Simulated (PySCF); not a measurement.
# Cu³⁺: dipole response in dyall-av2z

Aim: the static polarisability and the C₆ coefficient of Cu³⁺, method by method.

The numbers are computed with PySCF 2.14.0 (unrestricted determinants in a Gaussian basis, no spin-orbit coupling in the energies), except any that are marked as measured or tabulated.

### Step 1. The system

```
Element     : copper (Z = 29)
Basis       : dyall-av2z (16s12p7d2f, 101 functions)
Hamiltonian : no relativity, point nucleus
State 1     : Cu³⁺: [Ar] 3d8, high-spin 3F determinant
Methods     : wB97X-V
```

Outer shells as boxes (Hund's rule):

Cu3+ [Ar] 3d8
```
[Ar] core
3d [↑↓][↑↓][↑↓][↑ ][↑ ]
```

The runs were made by one driver on top of PySCF. The scripts below give each run's settings (the driver also hands on starting orbitals that pick excited configurations), and the logs come from the driver's own runs. The driver starts from symmetry-adapted Hartree-Fock orbitals, holds the occupation by maximum overlap and uses a logarithmic radial grid for functionals, so a plain start would take other cycles.

The integrals over 101 functions and the set-up took 0.32 s of CPU time.

### Step 2. Cu³⁺: wB97X-V

#### wB97X-V

input.py reads:

```python
from pyscf import gto, scf, dft, mp, cc
import basis_set_exchange as bse
mol = gto.M(atom="Cu 0 0 0", charge=3, spin=2, symmetry="D2h",
            basis=gto.basis.parse(bse.get_basis("dyall-av2z", elements=["Cu"], fmt="nwchem")))
mf = dft.UKS(mol, xc="WB97X_V")
mf.irrep_nelec = {'Ag': (5, 3), 'B1g': (1, 1), 'B2g': (1, 1), 'B3g': (1, 1), 'B1u': (2, 2), 'B2u': (2, 2), 'B3u': (2, 2)}
mf.kernel()
```

Log:

```text
damping factor = 0
level_shift factor = 0
DIIS = <class 'pyscf.scf.diis.CDIIS'>
diis_start_cycle = 1
diis_space = 10
diis_damp = 0
SCF conv_tol = 1e-09
SCF conv_tol_grad = None
number electrons alpha = 14  beta = 12
XC functionals = WB97X_V
    N. Mardirossian and M. Head-Gordon.,  Phys. Chem. Chem. Phys. 16, 9904-9924 (2014)
NLC functional = WB97X_V
cycle= 1 E= -1637.94959087974  delta_E= -0.0127  |g|= 0.034  |ddm|= 0.0633
cycle= 2 E= -1637.94961600189  delta_E= -2.51e-05  |g|= 0.0318  |ddm|= 0.0112
cycle= 3 E= -1637.94971507445  delta_E= -9.91e-05  |g|= 0.00304  |ddm|= 0.00516
cycle= 4 E= -1637.94971569508  delta_E= -6.21e-07  |g|= 0.000386  |ddm|= 0.000365
cycle= 5 E= -1637.94971572147  delta_E= -2.64e-08  |g|= 5.11e-05  |ddm|= 9.69e-05
cycle= 6 E= -1637.94971572252  delta_E= -1.05e-09  |g|= 5.07e-06  |ddm|= 2.44e-05
cycle= 7 E= -1637.94971572252  delta_E= -5e-12  |g|= 1.46e-07  |ddm|= 1.48e-06
converged SCF energy = -1637.94971572252  <S^2> = 2.0007249  2S+1 = 3.0004832
```

It used 76 s of CPU time after the integrals (shared host).

The occupied shells:

```tsv
shell	electrons	mean orbital energy (eV)	spread (eV)	rms radius (bohr)
1s β	1	-8830.8	0	0.0612
1s α	1	-8830.8	0	0.0612
2s α	1	-1104.0	0	0.259
2s β	1	-1102.6	0	0.259
2p α	3	-973.06	0	0.230
2p β	3	-971.90	0	0.230
3s α	1	-166.63	0	0.768
3s β	1	-163.66	0	0.768
3p α	3	-125.46	0	0.804
3p β	3	-122.24	0	0.804
3d α	5	-55.777	1.255	0.957
3d β	3	-53.817	0	0.957
```

⟨S²⟩ = 2.001, ⟨L²⟩ = 12.00.

The driver then solved the coupled dipole response at imaginary frequencies: mean α = 1.489 bohr³, C₆ = 3.216 au for a like pair.

Radial density 4πr²ρ of Cu³⁺ at wB97X-V:

```tsv
r (bohr)	density	spin density
0.000898	0.160	0.000
0.00151	0.437	0.000
0.00254	1.16	0.000
0.00427	2.98	0.000
0.00719	7.12	0.000
0.0121	15.2	0.000
0.0203	26.7	-0.001
0.0342	34.8	-0.001
0.0575	30.9	0.000
0.0967	29.5	0.019
0.163	40.0	0.182
0.274	25.2	0.922
0.460	19.4	2.175
0.774	18.7	2.030
1.30	4.45	0.650
2.19	0.285	0.050
3.69	0.00568	0.001
6.20	4.25e-05	0.000
```

### Step 3. The response side by side

Cu³⁺, in atomic units:

```tsv
method	mean α	C₆ (like pair)	S(−4)
wB97X-V	1.489	3.216	0.7726
```

α(iu) at wB97X-V:

```tsv
u (hartree)	α(iu) (bohr³)
0	1.489
0.0500	1.487
0.100	1.482
0.200	1.460
0.300	1.425
0.500	1.332
0.750	1.199
1.00	1.071
1.50	0.8561
2.00	0.6952
3.00	0.4846
5.00	0.2819
```

### Step 4. Outcome

| quantity | value |
| --- | --- |
| α of Cu³⁺ | 1.489 (wB97X-V) bohr³ |

A single London oscillator with the computed α and C₆ of Cu³⁺ at wB97X-V would have ω = 4 C₆ / (3 α²) = 1.93 hartree. All values hold for this basis alone; no basis-set limit was taken.
